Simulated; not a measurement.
# MoW: one candidate of a structure search, part 3 of 3

Where does this trial cell of MoW go when cell and atoms are let free, and does the end survive a random kick?

DFT PBE, scalar-relativistic, plane waves, PAW. The steps go on from the part before.

## 8. Kicked and relaxed without symmetry

Atoms are moved at random (σ = 0.15 Å a coordinate) and the cell is strained at random (σ = 1.5 % a component).

The input, input.yaml:

```yaml
crystal:
  lattice:
    - [0.0183362806, -0.0187340483, 3.1094836163]
    - [6.2274024581, -0.1472879011, 0.0366725611]
    - [-0.1472879011, 6.2494772375, -0.0374680966]
  atoms:
    - { symbol: Mo, position: [0.0078999196, 0.5150273761, 0.5284157204] }
    - { symbol: Mo, position: [0.0205277582, 0.4679450302, 0.9735230381] }
    - { symbol: Mo, position: [0.0274983273, 0.0381336289, 0.4918754997] }
    - { symbol: Mo, position: [0.0776602011, 0.0084489636, 0.0168782102] }
    - { symbol: W, position: [0.4625165237, 0.2095987126, 0.2312109517] }
    - { symbol: W, position: [0.4558738342, 0.2543838517, 0.7573967082] }
    - { symbol: W, position: [0.3894980103, 0.7283889412, 0.2359273881] }
    - { symbol: W, position: [0.5585254258, 0.7780734956, 0.7647724836] }
basis:
  ecutwfc: 420
kpoints:
  mp_grid: { grid: [8, 4, 4] }
hamiltonian:
  xc: pbe
scf:
  occupations: { method: gaussian, width: 0.2 }
  lower_state_search: "off"
output:
  forces: true
  stress: true
  eigenvalues: true
relax:
  adjacent_minimum: "off"
  f_tol: 0.025
  max_steps: 60
  cell: { stress_tol: 0.25 }
```

Run with:

```console
$ dft run input.yaml --threads 1 --pin off --max-ram 2560MiB --backend cpu --events-out ev --progress --plain --runs-dir out
```

The log of the run:

```text
Warning: RAYON_NUM_THREADS=1 ignored (pool sized by the plan → 1); use --threads N
Engine: dft, x86_64-unknown-linux-gnu
Pseudopotentials: kind: paw
Pseudopotential: Mo, paw, valence charge 14, recommended cutoff 420 eV (normal), Mo.paw
Pseudopotential: W, paw, valence charge 14, recommended cutoff 420 eV (normal), W.paw
Functional definition: PBE
  parameter kappa = 0.804
  parameter beta = 0.06672455060314922
  exchange = pbe_x(kappa = kappa, mu = beta*pi^2/3)
  correlation = pbe_c(beta = beta)
Crystal: 8 atoms, lattice volume = 120.939 Å³
Basis set: ecut = 420 eV, 2365 PW (Γ), exchange–correlation on 48×90×90 points (8 copies of the dense FFT grid, shifted against one another)
Bands: 68, of which v1, the nominal top of the filled ones, is band 56 counted from 1 (55 counted from 0)
Symmetry: 1 space group operations
Space group: P1 (ITA 1), of the structure as read, at distance tolerance 4.9e-5 Å
k-points: 68 of 128 (time reversal used)
Non-local potential: Mo, projectors of the file, l = 0: 3, l = 1: 2, l = 2: 2, l = 3: 1
Non-local potential: W, projectors of the file, l = 0: 3, l = 1: 2, l = 2: 2, l = 3: 1
PAW form: soft (Blöchl's): semilocal exchange-correlation on the pseudo side does not see the compensation charge
PAW one-centre angular grid: Mo, 590 points (default); XC on 64 Gauss nodes
PAW one-centre angular grid: W, 590 points (default); XC on 64 Gauss nodes
Initial density: superposition of atomic densities (neutral atoms: chi_scale 0, normalization atom), corrected by the library's trained network
Initial wavefunctions: pseudopotential atomic-orbital guess
Functional: x = pbe(κ = 0.804, μ = 0.2195149727645171), c = pbe(β = 0.06672455060314922)
SCF iter   1: F=—  HF=-61357.753336 eV  |F-HF|=—  |Δ(HF+E_count)|=         —  Δρ=7.87e-3  dr2=1.17e-1  ethr=1.77e-3  ⟨swp⟩=4.4  Hψ=16828  notcnv=0
preconditioner: auto → Kerker (q_TF=auto, 2.694 Å⁻¹)  [metal: Δε(μ)=0.035 eV  Ē_g=5.023 eV  σ=0.200 eV  W_gap=0.10  n_scr=38 (ndim 8)  ℏωp=23.4 eV  f_vac=0.000  D(μ)=4.67/eV (n_scr^D=38)]
SCF iter   2: F=—  HF=-61357.743497 eV  |F-HF|=—  |Δ(HF+E_count)|=   9.84e-3  Δρ=4.36e-3  dr2=3.66e-2  ethr=1.05e-4  ⟨swp⟩=1.0  Hψ=5372  notcnv=0
SCF iter   3: F=—  HF=-61357.739584 eV  |F-HF|=—  |Δ(HF+E_count)|=   3.91e-3  Δρ=5.33e-4  dr2=5.79e-4  ethr=3.27e-5  ⟨swp⟩=2.0  Hψ=5471  notcnv=0
SCF iter   4: F=—  HF=-61357.739464 eV  |F-HF|=—  |Δ(HF+E_count)|=   1.19e-4  Δρ=1.08e-4  dr2=3.71e-5  ethr=5.17e-7  ⟨swp⟩=2.0  Hψ=6053  notcnv=0
SCF iter   5: F=—  HF=-61357.739459 eV  |F-HF|=—  |Δ(HF+E_count)|=   5.24e-6  Δρ=2.88e-5  dr2=9.55e-7  ethr=3.31e-8  ⟨swp⟩=2.0  Hψ=6027  notcnv=0
SCF iter   6: F=-61357.739459 eV  HF=-61357.739459 eV  |F-HF|=2.25e-8  |Δ(HF+E_count)|=   1.57e-7  Δρ=5.69e-6  dr2=4.59e-8  ethr=8.93e-11  ⟨swp⟩=10.0  Hψ=20343  notcnv=0
SCF 1 converged in 6 iterations: F = -61357.739459 eV  dr2 = 4.59e-8
relax step   1: F+E_penalty+E_count = -61357.73945901 eV  Δ(F+E_penalty+E_count) = +0.000e0 eV  max|allowed force component| = 7.491e0 eV/Å  Δτ_max = 0.0000 Å  P = +34.764 GPa  Ω = 120.939 Å³  (6 SCF iters, dr2 threshold 1.00e-7 eV, accepted)
Crystal: 8 atoms, lattice volume = 131.166 Å³
Basis set: ecut = 420 eV, 2547 PW (Γ), exchange–correlation on 48×90×90 points (8 copies of the dense FFT grid, shifted against one another)
Initial density: handed on by an earlier stage of this run
Initial wavefunctions: those handed on with the density
SCF iter   1: F=—  HF=-61362.979034 eV  |F-HF|=—  |Δ(HF+E_count)|=         —  Δρ=3.70e-2  dr2=4.66e0  ethr=3.10e-3  ⟨swp⟩=7.3  Hψ=19766  notcnv=0
preconditioner: auto → Kerker (q_TF=auto, 2.657 Å⁻¹)  [metal: Δε(μ)=0.021 eV  Ē_g=4.601 eV  σ=0.200 eV  W_gap=0.06  n_scr=38 (ndim 8)  ℏωp=22.5 eV  f_vac=0.000  D(μ)=4.25/eV (n_scr^D=34)]
SCF iter   2: F=—  HF=-61362.659767 eV  |F-HF|=—  |Δ(HF+E_count)|=   3.19e-1  Δρ=2.04e-2  dr2=1.41e0  ethr=3.10e-3  ⟨swp⟩=1.0  Hψ=5374  notcnv=0  defer=5
SCF iter   3: F=—  HF=-61362.512836 eV  |F-HF|=—  |Δ(HF+E_count)|=   1.47e-1  Δρ=2.56e-3  dr2=1.45e-2  ethr=1.26e-3  ⟨swp⟩=2.0  Hψ=5532  notcnv=0  defer=5
SCF iter   4: F=—  HF=-61362.509443 eV  |F-HF|=—  |Δ(HF+E_count)|=   3.39e-3  Δρ=4.81e-4  dr2=8.89e-4  ethr=1.29e-5  ⟨swp⟩=2.0  Hψ=6054  notcnv=0  defer=5
SCF iter   5: F=—  HF=-61362.509293 eV  |F-HF|=—  |Δ(HF+E_count)|=   1.50e-4  Δρ=1.41e-4  dr2=3.18e-5  ethr=7.94e-7  ⟨swp⟩=2.0  Hψ=6074  notcnv=0  defer=6
SCF iter   6: F=—  HF=-61362.509287 eV  |F-HF|=—  |Δ(HF+E_count)|=   5.80e-6  Δρ=2.65e-5  dr2=9.26e-7  ethr=2.84e-8  ⟨swp⟩=2.0  Hψ=6573  notcnv=0  defer=217
SCF iter   7: F=-61362.509287 eV  HF=-61362.509287 eV  |F-HF|=1.51e-8  |Δ(HF+E_count)|=   1.17e-7  Δρ=4.20e-6  dr2=2.80e-8  ethr=7.14e-10  ⟨swp⟩=10.4  Hψ=20213  notcnv=0
SCF 2 converged in 7 iterations: F = -61362.509287 eV  dr2 = 2.80e-8
relax step   2: F+E_penalty+E_count = -61362.50928696 eV  Δ(F+E_penalty+E_count) = -4.770e0 eV  max|allowed force component| = 1.700e0 eV/Å  Δτ_max = 0.1920 Å  P = -3.541 GPa  Ω = 131.166 Å³  energy of the carried Pulay correction = -4.337e-3 eV  (7 SCF iters, dr2 threshold 8.00e-7 eV, accepted)
Crystal: 8 atoms, lattice volume = 126.260 Å³
Basis set: ecut = 420 eV, 2463 PW (Γ), exchange–correlation on 48×90×90 points (8 copies of the dense FFT grid, shifted against one another)
iter 1 solved again at ethr=4.01e-4 eV; its pass at ethr=3.10e-3 eV (dr2=4.49e-1 eV) is discarded
SCF iter   1: F=—  HF=-61363.500209 eV  |F-HF|=—  |Δ(HF+E_count)|=         —  Δρ=2.44e-2  dr2=4.50e-1  ethr=4.01e-4  ⟨swp⟩=1.1  Hψ=24580  notcnv=0
preconditioner: auto → Kerker (q_TF=auto, 2.674 Å⁻¹)  [metal: Δε(μ)=0.054 eV  Ē_g=4.755 eV  σ=0.200 eV  W_gap=0.15  n_scr=38 (ndim 8)  ℏωp=22.9 eV  f_vac=0.000  D(μ)=4.74/eV (n_scr^D=38)]
SCF iter   2: F=—  HF=-61363.467302 eV  |F-HF|=—  |Δ(HF+E_count)|=   3.29e-2  Δρ=1.43e-2  dr2=1.53e-1  ethr=4.01e-4  ⟨swp⟩=1.0  Hψ=4624  notcnv=0
SCF iter   3: F=—  HF=-61363.452087 eV  |F-HF|=—  |Δ(HF+E_count)|=   1.52e-2  Δρ=1.27e-3  dr2=1.58e-3  ethr=1.37e-4  ⟨swp⟩=2.5  Hψ=6590  notcnv=0
SCF iter   4: F=—  HF=-61363.452006 eV  |F-HF|=—  |Δ(HF+E_count)|=   8.12e-5  Δρ=2.27e-4  dr2=5.17e-5  ethr=1.41e-6  ⟨swp⟩=2.0  Hψ=6265  notcnv=0
SCF iter   5: F=—  HF=-61363.451999 eV  |F-HF|=—  |Δ(HF+E_count)|=   6.21e-6  Δρ=3.62e-5  dr2=2.01e-6  ethr=4.61e-8  ⟨swp⟩=2.0  Hψ=6311  notcnv=0
SCF iter   6: F=-61363.451999 eV  HF=-61363.451999 eV  |F-HF|=4.86e-8  |Δ(HF+E_count)|=   2.16e-7  Δρ=7.10e-6  dr2=8.09e-8  ethr=7.14e-10  ⟨swp⟩=7.3  Hψ=19094  notcnv=0
SCF 3 converged in 6 iterations: F = -61363.451999 eV  dr2 = 8.09e-8
relax step   3: F+E_penalty+E_count = -61363.45199903 eV  Δ(F+E_penalty+E_count) = -9.427e-1 eV  max|allowed force component| = 2.428e-1 eV/Å  Δτ_max = 0.2000 Å  P = +3.607 GPa  Ω = 126.260 Å³  energy of the carried Pulay correction = -2.301e-3 eV  (6 SCF iters, dr2 threshold 8.00e-7 eV, accepted)
Crystal: 8 atoms, lattice volume = 127.797 Å³
iter 1 solved again at ethr=8.04e-6 eV; its pass at ethr=3.10e-3 eV (dr2=9.01e-3 eV) is discarded
SCF iter   1: F=—  HF=-61363.486066 eV  |F-HF|=—  |Δ(HF+E_count)|=         —  Δρ=3.15e-3  dr2=8.89e-3  ethr=8.04e-6  ⟨swp⟩=2.3  Hψ=21626  notcnv=0
preconditioner: auto → Kerker (q_TF=auto, 2.669 Å⁻¹)  [metal: Δε(μ)=0.110 eV  Ē_g=4.674 eV  σ=0.200 eV  W_gap=0.30  n_scr=38 (ndim 8)  ℏωp=22.8 eV  f_vac=0.000  D(μ)=4.72/eV (n_scr^D=38)]
SCF iter   2: F=—  HF=-61363.485409 eV  |F-HF|=—  |Δ(HF+E_count)|=   6.57e-4  Δρ=1.82e-3  dr2=2.90e-3  ethr=7.94e-6  ⟨swp⟩=1.0  Hψ=4624  notcnv=0
SCF iter   3: F=—  HF=-61363.485096 eV  |F-HF|=—  |Δ(HF+E_count)|=   3.12e-4  Δρ=1.75e-4  dr2=3.30e-5  ethr=2.58e-6  ⟨swp⟩=2.5  Hψ=5979  notcnv=0
SCF iter   4: F=—  HF=-61363.485093 eV  |F-HF|=—  |Δ(HF+E_count)|=   3.71e-6  Δρ=3.26e-5  dr2=1.06e-6  ethr=2.95e-8  ⟨swp⟩=2.0  Hψ=6312  notcnv=0
iter 5 did not close the SCF: its close was put off for the readings that it lacked (scf_convergence_deferred on its scf_iter line)
SCF iter   5: F=-61363.485093 eV  HF=-61363.485093 eV  |F-HF|=2.60e-8  |Δ(HF+E_count)|=   8.39e-8  Δρ=5.33e-6  dr2=4.59e-8  ethr=9.42e-10  ⟨swp⟩=2.0  Hψ=6299  notcnv=0
SCF iter   6: F=-61363.485093 eV  HF=-61363.485093 eV  |F-HF|=1.16e-9  |Δ(HF+E_count)|=   5.39e-9  Δρ=1.13e-6  dr2=1.91e-9  ethr=4.10e-11  ⟨swp⟩=8.8  Hψ=14281  notcnv=0
SCF 4 converged in 6 iterations: F = -61363.485093 eV  dr2 = 1.91e-9
relax step   4: F+E_penalty+E_count = -61363.48509255 eV  Δ(F+E_penalty+E_count) = -3.309e-2 eV  max|allowed force component| = 6.767e-3 eV/Å  Δτ_max = 0.0207 Å  P = +0.022 GPa  Ω = 127.797 Å³  energy of the carried Pulay correction = -2.947e-3 eV  (6 SCF iters, dr2 threshold 8.00e-7 eV, accepted)
Initial wavefunctions: pseudopotential atomic-orbital guess (no wavefunctions were taken with the density)
iter 1 solved again at ethr=7.60e-9 eV; its pass at ethr=3.10e-3 eV (dr2=8.51e-6 eV) is discarded
SCF iter   1: F=—  HF=-61363.487667 eV  |F-HF|=—  |Δ(HF+E_count)|=         —  Δρ=2.47e-4  dr2=5.45e-6  ethr=7.60e-9  ⟨swp⟩=4.1  Hψ=31784  notcnv=0
preconditioner: auto → Kerker (q_TF=auto, 2.669 Å⁻¹)  [metal: Δε(μ)=0.112 eV  Ē_g=4.674 eV  σ=0.200 eV  W_gap=0.31  n_scr=38 (ndim 8)  ℏωp=22.8 eV  f_vac=0.000  D(μ)=4.73/eV (n_scr^D=38)]
SCF iter   2: F=—  HF=-61363.487720 eV  |F-HF|=—  |Δ(HF+E_count)|=   5.24e-5  Δρ=1.28e-4  dr2=1.47e-6  ethr=4.86e-9  ⟨swp⟩=1.0  Hψ=4624  notcnv=0
SCF iter   3: F=—  HF=-61363.487738 eV  |F-HF|=—  |Δ(HF+E_count)|=   1.87e-5  Δρ=3.90e-6  dr2=5.72e-9  ethr=1.31e-9  ⟨swp⟩=2.3  Hψ=8227  notcnv=0
iter 4 did not close the SCF: its close was put off for the readings that it lacked (scf_convergence_deferred on its scf_iter line)
SCF iter   4: F=-61363.487738 eV  HF=-61363.487738 eV  |F-HF|=2.18e-11  |Δ(HF+E_count)|=   1.71e-9  Δρ=7.10e-7  dr2=3.14e-10  ethr=5.11e-12  ⟨swp⟩=2.7  Hψ=8011  notcnv=0
iter 5 did not close the SCF: its close was put off for the readings that it lacked (scf_convergence_deferred on its scf_iter line)
SCF iter   5: F=-61363.487738 eV  HF=-61363.487738 eV  |F-HF|=7.28e-12  |Δ(HF+E_count)|=  7.28e-11  Δρ=7.69e-8  dr2=4.82e-12  ethr=1.00e-12  ⟨swp⟩=1.0  Hψ=4624  notcnv=0
SCF iter   6: F=-61363.487738 eV  HF=-61363.487738 eV  |F-HF|=0.00e0  |Δ(HF+E_count)|=  1.46e-11  Δρ=1.36e-8  dr2=2.07e-13  ethr=1.00e-12  ⟨swp⟩=1.4  Hψ=9620  notcnv=0
SCF 5 converged in 6 iterations: F = -61363.487738 eV  dr2 = 2.07e-13
relax step   5: F+E_penalty+E_count = -61363.48773831 eV  Δ(F+E_penalty+E_count) = -2.646e-3 eV  max|allowed force component| = 6.766e-3 eV/Å  Δτ_max = 0.0000 Å  P = +0.011 GPa  Ω = 127.797 Å³  stress off target by 1.42e-1 GPa  SCF on the basis re-selected at this cell (its energy is not comparable with the rows above)  (6 SCF iters)
basis re-selected at this cell: Δ(F+E_penalty+E_count) = -2.646e-3 eV, ΔP = -0.012 GPa vs the last step (what re-selecting the basis moved, of the pressure what is left beyond the Pulay correction that the steps carried, after the strain that the cell walked since its last selection, with what the two solves' SCF thresholds leave and, on support functions, any second-order correction that the steps lacked; it is no measure of the basis error at this ecutwfc). This SCF's stress stands 1.42e-1 GPa from its target on what of the cell is left free (relax.cell.stress_tol is 2.50e-1 GPa) and its largest allowed force component is 6.77e-3 eV/Å (relax.f_tol is 2.50e-2 eV/Å): within both
SCF converged after 6 iterations
Free energy (F): -61363.487738 eV
Harris-Foulkes:  -61363.487738 eV  (|F-HF|=0.00e0)
Internal energy: -61363.393130 eV  (E = F + TS)
E sigma→0 (E₀):  -61363.440434 eV
Entropy (-TS):   -0.094608 eV (-11.826 meV/atom)
Fermi energy:    21.491079 eV
--- Per-component energies (eV) ---
  E_band       = -584.949750
  E_kinetic    = 3558.514305
  E_local      = -5610.590836  (includes V_loc(G=0)·N_el)
  E_nonlocal   = 570.854156
  E_hartree    = 1920.175726
  E_xc         = -1800.888283
  E_vxc        = -1870.163796  (∫ρ·V_xc dr)
  E_paw        = -47053.798105  (= ΣΔE_a)
  E_vpaw       = -1073.914950  (= ΣTr[D̂ρ^β])
  E_aug_tail   = -0.000084  (compensation charges beyond the density's cutoff)
  E_ewald      = -12947.660010
  E_smearing   = -0.094608  (= −TS)
  E_closure    = 0.000000  (closes the sum)
  Σ components = -61363.487738   (vs F -61363.487738, Δ=0.00e0)
--- Forces (eV/Å), atoms counted from 1 ---
  atom   1  Mo     0.00157094    -0.00237193    -0.00163305
  atom   2  Mo    -0.00275304    -0.00498555     0.00036126
  atom   3  Mo    -0.00326141    -0.00027054    -0.00318439
  atom   4  Mo    -0.00185441    -0.00476824    -0.00424662
  atom   5  W      0.00373015     0.00414860     0.00509999
  atom   6  W      0.00097419     0.00411097     0.00676586
  atom   7  W      0.00257271     0.00219056     0.00190180
  atom   8  W     -0.00097916     0.00194611    -0.00506488
  max |Σ_I F_I| component: 4.14e-8 eV/Å
--- Stress (GPa, compression-positive) ---
        0.062673       0.087541       0.006983
        0.087541       0.042815       0.014195
        0.006983       0.014195      -0.073633
  P = ⅓ Tr σ = 0.0106 GPa (0.106 kbar)
--- Band table (eV; the first three rows and the last of 68) ---
  k-point 0: bands = ["-52.6259", "-52.6165", "-52.6165", "-52.6078", "-39.4942", "-39.4793", "-39.4793", "-39.4589", "-17.0719", "-17.0715", "-16.9854", "-16.9854", "-16.8239", "-16.8236", "-16.8228", "-16.7569", "-16.7569", "-16.7563", "-16.7562", "-16.7344", "-13.7423", "-13.7423", "-13.5698", "-13.5693", "-13.4710", "-13.4710", "-13.4704", "-13.4703", "-13.4425", "-13.4187", "-13.4183", "-13.4180", "13.0798", "15.5432", "15.9821", "15.9832", "16.0717", "16.6494", "16.6499", "17.4639", "17.4642", "18.0807", "18.0845", "18.7932", "18.7935", "18.8728", "18.8730", "20.2100", "20.2209", "20.2223", "20.7915", "20.7916", "20.7947", "20.7954", "21.0856", "21.0859", "21.0891", "21.0899", "22.3311", "22.3314", "22.5961", "22.6081", "22.8684", "22.8688", "23.3260", "23.4059", "23.4124", "23.4519"]
  k-point 1: bands = ["-52.6245", "-52.6179", "-52.6152", "-52.6091", "-39.4920", "-39.4815", "-39.4763", "-39.4619", "-17.0587", "-17.0277", "-16.9977", "-16.9621", "-16.8475", "-16.8143", "-16.8135", "-16.8050", "-16.7669", "-16.7662", "-16.7536", "-16.7377", "-13.7149", "-13.6957", "-13.5930", "-13.5558", "-13.4857", "-13.4669", "-13.4666", "-13.4632", "-13.4625", "-13.4467", "-13.4262", "-13.4256", "13.4331", "15.7263", "15.7309", "16.1701", "16.2714", "16.2720", "16.6024", "17.3589", "17.5432", "17.6289", "18.3229", "18.3270", "18.7861", "18.9022", "20.0411", "20.1214", "20.1900", "20.1953", "20.2509", "20.3759", "20.3856", "20.3900", "21.3212", "21.3444", "21.3694", "21.5831", "21.5856", "21.9061", "21.9094", "22.9204", "23.0903", "23.1685", "23.4766", "23.5801", "23.7491", "23.7745"]
  k-point 2: bands = ["-52.6212", "-52.6212", "-52.6122", "-52.6121", "-39.4868", "-39.4868", "-39.4691", "-39.4691", "-17.0279", "-17.0278", "-16.9187", "-16.9187", "-16.9053", "-16.9053", "-16.7908", "-16.7908", "-16.7901", "-16.7900", "-16.7457", "-16.7457", "-13.6519", "-13.6519", "-13.5821", "-13.5819", "-13.5216", "-13.5215", "-13.4568", "-13.4568", "-13.4446", "-13.4445", "-13.4439", "-13.4439", "14.4081", "14.4083", "16.1937", "16.1941", "16.7262", "16.7268", "16.8040", "16.8041", "16.9758", "16.9760", "19.0178", "19.0183", "19.0327", "19.0334", "19.6441", "19.6444", "19.7889", "19.7892", "20.1924", "20.1925", "20.1972", "20.1974", "20.8432", "20.8438", "21.7158", "21.7164", "22.3698", "22.3698", "22.4335", "22.4342", "23.2659", "23.2660", "23.2684", "23.2685", "24.0268", "24.0270"]
  k-point 67: bands = ["-52.6080", "-52.6079", "-52.6079", "-52.6079", "-39.4593", "-39.4593", "-39.4593", "-39.4593", "-17.0199", "-17.0199", "-17.0194", "-17.0194", "-16.9086", "-16.9085", "-16.9079", "-16.9079", "-16.8555", "-16.8555", "-16.8554", "-16.8554", "-13.6393", "-13.6393", "-13.6386", "-13.6386", "-13.5827", "-13.5826", "-13.5823", "-13.5823", "-13.5079", "-13.5078", "-13.5076", "-13.5076", "16.9335", "16.9336", "16.9342", "16.9342", "17.4147", "17.4148", "17.4150", "17.4152", "18.3943", "18.3946", "18.3996", "18.4002", "18.5074", "18.5075", "18.5130", "18.5134", "19.5395", "19.5398", "19.5400", "19.5401", "19.5444", "19.5446", "19.5456", "19.5457", "22.9960", "22.9971", "23.0031", "23.0035", "23.0681", "23.0689", "23.0755", "23.0757", "23.9756", "23.9756", "23.9761", "23.9762"]
--- Relaxed structure (4 steps of the walk, 4 accepted, 1 SCFs on fresh bases) ---
  F+E_penalty+E_count = -61363.48773831 eV   max|allowed force component| = 6.766e-3 eV/Å   (the final SCF, on the basis selected at the relaxed cell)
  cell:  # Å, volume = 127.7966 Å³
    - [-9.439182078701397e-5, -0.0001878345720915664, 3.173974642604742]
    - [6.345183878224446, -0.0023208571419541437, -0.00017781800899645955]
    - [-0.002316301519542687, 6.345586070106616, -0.0003736200231803724]
  atoms:
    - { symbol: Mo, position: [2.6120457291168434e-5, 0.49998616145520786, 0.5000325274077856] }
    - { symbol: Mo, position: [-3.631661738312205e-5, 0.5000320531510826, 1.0000475245861682] }
    - { symbol: Mo, position: [7.53259018174336e-5, 2.229492639748098e-5, 0.5000054791338956] }
    - { symbol: Mo, position: [0.00010843902789594098, 2.2137298973012232e-5, 3.7951573238737785e-5] }
    - { symbol: W, position: [0.49985487356708125, 0.2499543627624688, 0.24994718243853] }
    - { symbol: W, position: [0.4997957280836538, 0.25000325002298324, 0.7499551394408547] }
    - { symbol: W, position: [0.49996572928397454, 0.7499591847620942, 0.24999015301621597] }
    - { symbol: W, position: [0.5002101004956688, 0.7500205555207928, 0.7499840424033118] }
```

Wall time 2 min (1 thread of Intel Xeon 6975P-C (Granite Rapids), shared host); peak memory 0.69 GiB.

The steps of the relaxation:

| step | energy from step 1 (eV/cell) | largest force component (eV/Å) | pressure (GPa) | volume (Å³) |
| --- | --- | --- | --- | --- |
| 1 | 0.0000 | 7.4911 | 34.76 | 120.94 |
| 2 | -4.7698 | 1.7001 | -3.54 | 131.17 |
| 3 | -5.7125 | 0.2428 | 3.61 | 126.26 |
| 4 | -5.7456 | 0.0068 | 0.02 | 127.80 |
| 5 | -5.7483 | 0.0068 | 0.01 | 127.80 |

Step 1 is the start. Step 5 repeats the geometry before it on a plane-wave basis chosen anew for that cell, so its energy need not be comparable with the rows above.

|  | before | after | change |
| --- | --- | --- | --- |
| a (Å) | 3.110 | 3.174 | +2.1 % |
| b (Å) | 6.229 | 6.345 | +1.9 % |
| c (Å) | 6.251 | 6.346 | +1.5 % |
| α (°) | 92.71 | 90.04 | -2.9 % |
| β (°) | 90.70 | 90.01 | -0.8 % |
| γ (°) | 89.32 | 90.00 | +0.8 % |
| volume (Å³/atom) | 15.12 | 15.97 | +5.7 % |
| shortest distance (Å) | 2.153 | 2.746 | +27.5 % |
| space group (0.01 Å) | P1 | Pm-3m | changed |

Against the unmoved cell on the same mesh the energy changed by 0.0 meV/atom and the volume by +0.1 %. At a tolerance of 0.1 Å, which suits this loose relaxation, its space group is Pm-3m.

## 9. Results

This closing draws on all 3 parts. Changes of volume or cell count from the first structure of part 1.

```
                              quantity                                                                      value
symmetry at the end (tolerance 0.05 Å)                                                space group Pm-3m (No. 221)
                     conventional cell  a = 3.172 Å, b = 3.172 Å, c = 3.172 Å, α = 90.00°, β = 90.00°, γ = 90.00°
                                volume                                                              15.95 Å³/atom
              energy over the elements                                                              -0.01 eV/atom
                       gap on the mesh                                                               none (metal)
```

The space group Pm-3m (No. 221) is kept, and the volume per atom shrinks by 9.7 % from the first guess. The formation energy of this structure is too near zero to say whether it is bound against the elements. It survived the kick, though modes of other wave vectors, which need another repeat, weren't probed. Spin-orbit coupling is left out for W. Other magnetic orders were not searched.
